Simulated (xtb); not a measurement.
**GFN0-xTB run of GeN2H4F2 (SMILES [NH2][Ge]([NH2])([F])[F])**

What is the energy change on altering one bond length of GeN2H4F2 at GFN0-xTB? 

The results are computed with xtb 6.7.1.

15 further runs of the same task are left out: 15 set aside as unsound or not needed.

### 1 The system as given

GeN2H4F2: 9 atoms, total charge 0, spin state singlet. As SMILES, `[NH2][Ge]([NH2])([F])[F]`. The coordinates come from a PBE0-D4/def2-TZVP relaxation. This is one conformer, not always the lowest.

Bond lengths: N1–Ge2 1.794 Å, Ge2–N3 1.794 Å, Ge2–F4 1.728 Å, Ge2–F5 1.728 Å, N1–H6 1.009 Å, N1–H7 1.009 Å, N3–H8 1.009 Å, N3–H9 1.009 Å. Some angles: N1–Ge2–N3 111.5°, N1–Ge2–F4 116.3°, N1–Ge2–F5 105.0°, N3–Ge2–F4 105.0°, N3–Ge2–F5 116.3°, F4–Ge2–F5 102.8°, Ge2–N1–H6 115.9°, Ge2–N1–H7 115.5°, Ge2–N3–H8 115.5°, Ge2–N3–H9 115.8°.

### 2 Energy and forces at GFN0-xTB

Input file .CHRG:

```
0
```

Input file .UHF:

```
0
```

Input file coord:

```
$coord angs
    -0.3572000     1.4706000    -0.4329000  N
     0.1311000    -0.2543000    -0.3711000  Ge
     0.0888000    -0.8896000     1.3058000  N
    -0.8301000    -1.3565000    -1.2910000  F
     1.6588000    -0.3154000    -1.1757000  F
    -1.2891000     1.6761000    -0.1052000  H
    -0.1731000     1.9426000    -1.3056000  H
     0.1635000    -1.8922000     1.3920000  H
     0.6957000    -0.4279000     1.9666000  H
$end
```

On the command line:

```console
$ xtb coord --grad --gfn 0 | tee xtb.out
```

Standard output:

```text
* xtb version 6.7.1
[...]
          :  # basis functions                  34          :
[...]
          :  # electrons                        32          :
[...]
 Zeroth order Hamiltonian       ...        0 min,  0.000 sec ( 17.565%)
[...]
         ::                     SUMMARY                     ::
         :::::::::::::::::::::::::::::::::::::::::::::::::::::
         :: total energy             -17.856695049457 Eh    ::
         :: gradient norm              0.016694309845 Eh/a0 ::
         :: HOMO-LUMO gap              6.422686054299 eV    ::
         ::.................................................::
         :: H0 energy                -17.655436330153 Eh    ::
         :: repulsion energy           0.122107556410 Eh    ::
         :: electrostat energy        -0.321330386844 Eh    ::
         :: -> Gsolv                   0.000000000000 Eh    ::
         ::    -> Gsasa                0.000000000000 Eh    ::
         ::    -> Gshift               0.000000000000 Eh    ::
         :: dispersion energy         -0.002035888870 Eh    ::
         :: short-range corr.         -0.000000000000 Eh    ::
         :: add. restraining           0.000000000000 Eh    ::
         :: total charge               0.000000000000 e     ::
         :::::::::::::::::::::::::::::::::::::::::::::::::::::
[...]
        16        2.0000           -0.4407685             -11.9939 (HOMO)
        17                         -0.2047391              -5.5712 (LUMO)
[...]
     #   Z          covCN         q      C6AA      α(0)
     1   7          2.554    -1.150    59.088    11.507
     2  32          3.105     0.979   201.026    27.127
     3   7          2.554    -1.150    59.088    11.507
     4   9          0.716    -0.238    11.696     3.940
     5   9          0.716    -0.238    11.696     3.940
     6   1          0.862     0.456     0.389     0.977
     7   1          0.862     0.443     0.409     1.002
     8   1          0.862     0.443     0.409     1.001
     9   1          0.862     0.456     0.389     0.977
[...]
     #   Z sym  total        # sym  WBO       # sym  WBO       # sym  WBO
 ---------------------------------------------------------------------------
     1   7      3.064 --     2      1.027     6      0.952     7      0.952
     2  32      3.928 --     3      1.027     1      1.027     4      0.907
                             5      0.907
     3   7      3.064 --     2      1.027     9      0.952     8      0.952
     4   9      1.020 --     2      0.907
     5   9      1.020 --     2      0.907
     6   1      0.968 --     1      0.952
     7   1      0.968 --     1      0.952
     8   1      0.968 --     3      0.952
     9   1      0.968 --     3      0.952
 ---------------------------------------------------------------------------
[...]
          | TOTAL ENERGY              -17.856695049457 Eh   |
          | GRADIENT NORM               0.016694309845 Eh/α |
          | HOMO-LUMO GAP               6.422686054299 eV   |
           -------------------------------------------------
[...]
```

Standard error:

```text
normal termination of xtb
```

Run time: 0.03 s. Hardware: 1 thread of Arm Neoverse N1, shared host.

### 3 The distorted shape

Input file coord:

```
$coord
      0.205541731123      2.584854320665     -1.127705403227  n
      1.128294997778     -0.674734271702     -1.010920328725  ge
      1.048359582706     -1.875277278677      2.157961409660  n
     -0.688109753212     -2.757590406265     -2.749279390769  f
      4.015229598369     -0.790196537917     -2.531393968599  f
     -2.436045947255      3.167369957485     -0.198799188311  h
      0.553440310667      3.476805051488     -2.776869392188  h
      1.189522124216     -3.769916691227      2.320855801602  h
      2.195234367742     -1.002790726937      3.406692432812  h
$end
```

On the command line:

```console
$ xtb --chrg 0 --grad --gfn 0 -- coord > coord.out
```

Standard output (excerpt; [...] marks lines left out):

```text
* xtb version 6.7.1
[...]
          :  # basis functions                  34          :
[...]
          :  # electrons                        32          :
[...]
 Zeroth order Hamiltonian       ...        0 min,  0.000 sec ( 15.226%)
[...]
         ::                     SUMMARY                     ::
         :::::::::::::::::::::::::::::::::::::::::::::::::::::
         :: total energy             -17.789805959350 Eh    ::
         :: gradient norm              0.109894612001 Eh/a0 ::
         :: HOMO-LUMO gap              3.485672161522 eV    ::
         ::.................................................::
         :: H0 energy                -17.561643077733 Eh    ::
         :: repulsion energy           0.101266176067 Eh    ::
         :: electrostat energy        -0.327253983423 Eh    ::
         :: -> Gsolv                   0.000000000000 Eh    ::
         ::    -> Gsasa                0.000000000000 Eh    ::
         ::    -> Gshift               0.000000000000 Eh    ::
         :: dispersion energy         -0.002175074261 Eh    ::
         :: short-range corr.         -0.000000000000 Eh    ::
         :: add. restraining           0.000000000000 Eh    ::
         :: total charge              -0.000000000000 e     ::
         :::::::::::::::::::::::::::::::::::::::::::::::::::::
[...]
        16        2.0000           -0.4403582             -11.9828 (HOMO)
        17                         -0.3122621              -8.4971 (LUMO)
[...]
          | TOTAL ENERGY              -17.789805959350 Eh   |
          | GRADIENT NORM               0.109894612001 Eh/α |
          | HOMO-LUMO GAP               3.485672161522 eV   |
           -------------------------------------------------
[...]
```

Standard error:

```text
normal termination of xtb
```

It took 0.03 s on 1 thread of Arm Neoverse N1, shared host.

### 4 Results

At GFN0-xTB:

| quantity | value |
| --- | --- |
| first shape: total energy | -17.85670 Eh |
| first shape: dipole moment | 2.37 D |
| first shape: HOMO energy | -11.99 eV |
| first shape: LUMO energy | -5.57 eV |
| first shape: HOMO–LUMO gap | 6.42 eV |
| first shape: dispersion energy | -5.35 kJ/mol |
| first shape: largest force on an atom | 0.574 eV/Å |
| first shape: mean polarisability (D4 model) | 62.0 bohr³ |
| distorted shape: total energy | -17.78981 Eh |
| distorted shape: dipole moment | 2.26 D |
| distorted shape: HOMO energy | -11.98 eV |
| distorted shape: LUMO energy | -8.50 eV |
| distorted shape: HOMO–LUMO gap | 3.49 eV |
| distorted shape: dispersion energy | -5.71 kJ/mol |
| distorted shape: largest force on an atom | 4.322 eV/Å |
| distorted shape: mean polarisability (D4 model) | 63.1 bohr³ |
| energy change with the N1–H6 bond stretched from 1.009 to 1.514 Å | 1.820 eV |

In words: With the N1–H6 bond stretched from 1.009 to 1.514 Å the energy rises by 1.82 eV (176 kJ/mol). The first shape isn't relaxed at this level, so the change isn't measured from a minimum. The largest force (first shape) is 0.57 eV/Å: the shape isn't a stationary point for this species at this level.
